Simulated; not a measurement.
Task: a search for lower mean-field states of InN (charge -1), with the Python package of the program (0.2.0). Give the script and its output. Settings (for the species named): Hartree-Fock, def2-SVP basis, multiplicity 2.

```json
{"atom": "In", "x (Å)": "0.0000", "y (Å)": "0.0000", "z (Å)": "0.0000"}
{"atom": "N", "x (Å)": "0.0000", "y (Å)": "0.0000", "z (Å)": "2.1450"}
```

`inn.py`:
```python
# -*- coding: utf-8 -*-
'''Does a wider search find a lower mean-field state of InN(-)?'''

import dft
import numpy as np

BASIS_SET = 'def2-SVP'
FUNCTIONAL = 'hf'
CHARGE = -1


def main():
    geometry_ang = [
        ('In', (0.0, 0.0, 0.0)),
        ('N', (0.0, 0.0, 2.145)),
    ]
    inn = dft.Crystal.molecule()
    for symbol, xyz in geometry_ang:
        inn = inn.atom(symbol, xyz)
    symbols = [site.symbol for site in inn.cartesian_sites]

    start = np.array([site.position_ang for site in inn.cartesian_sites])
    for factor in [1.0, 1.25, 1.6]:
        xyz = (start - start.mean(axis=0)) * factor
        scaled = dft.Crystal.molecule()
        for symbol, place in zip(symbols, xyz):
            scaled = scaled.atom(symbol, place.tolist())
        base = (
            scaled.calculation()
            .basis(gaussian=BASIS_SET)
            .functional(FUNCTIONAL)
            .charge(CHARGE)
            .spin('collinear', total=1)
        )
        for search in ('off', 'standard'):
            try:
                report = base.scf(lower_state_search=search).run(threads=1).report
            except dft.DftError as error:
                print(f'x{factor} search {search}: {type(error).__name__}')
                continue
            state = report['mean_field']['state']
            print(f'all distances x{factor}, search {search:8s} E = {report["free_energy_ev"]:.5f} eV  <S^2> = {abs(state["spin_squared"]):.3f}  other states met: {len(report["mean_field"]["others"])}')


if __name__ == '__main__':
    main()
```

```console
$ python inn.py
all distances x1.0, search off      E = -6626.83054 eV  <S^2> = 2.276  other states met: 0
all distances x1.0, search standard E = -6627.10372 eV  <S^2> = 1.635  other states met: 8
all distances x1.25, search off      E = -6626.90330 eV  <S^2> = 2.181  other states met: 0
all distances x1.25, search standard E = -6626.95079 eV  <S^2> = 2.650  other states met: 10
all distances x1.6, search off      E = -6626.92915 eV  <S^2> = 2.632  other states met: 0
all distances x1.6, search standard E = -6626.95507 eV  <S^2> = 2.745  other states met: 9
```

Reading the output:
- The settings weren't tested for convergence.
- The count of other states can hold repeated and symmetry-equivalent ends of the search; scaling all distances is a test, and for more than two atoms no physical path.
- def2 sets replace the cores of elements past krypton by effective core potentials.
- The species is open-shell (spin multiplicity 2).
- The expectation value of S² is noticeably off S(S+1) in at least one run, so that state is spin-contaminated.
- The spin state was assumed, and another may lie lower.
- Anions want diffuse functions, which this basis lacks.
- Finished in 9.7 s on 1 thread of Arm Neoverse V1 (shared host), peak memory 0.17 GiB.

(A comment or docstring line of the script was reworded after the run, the code is as it ran; lines on the test bed's own set-up are left out of the output.)
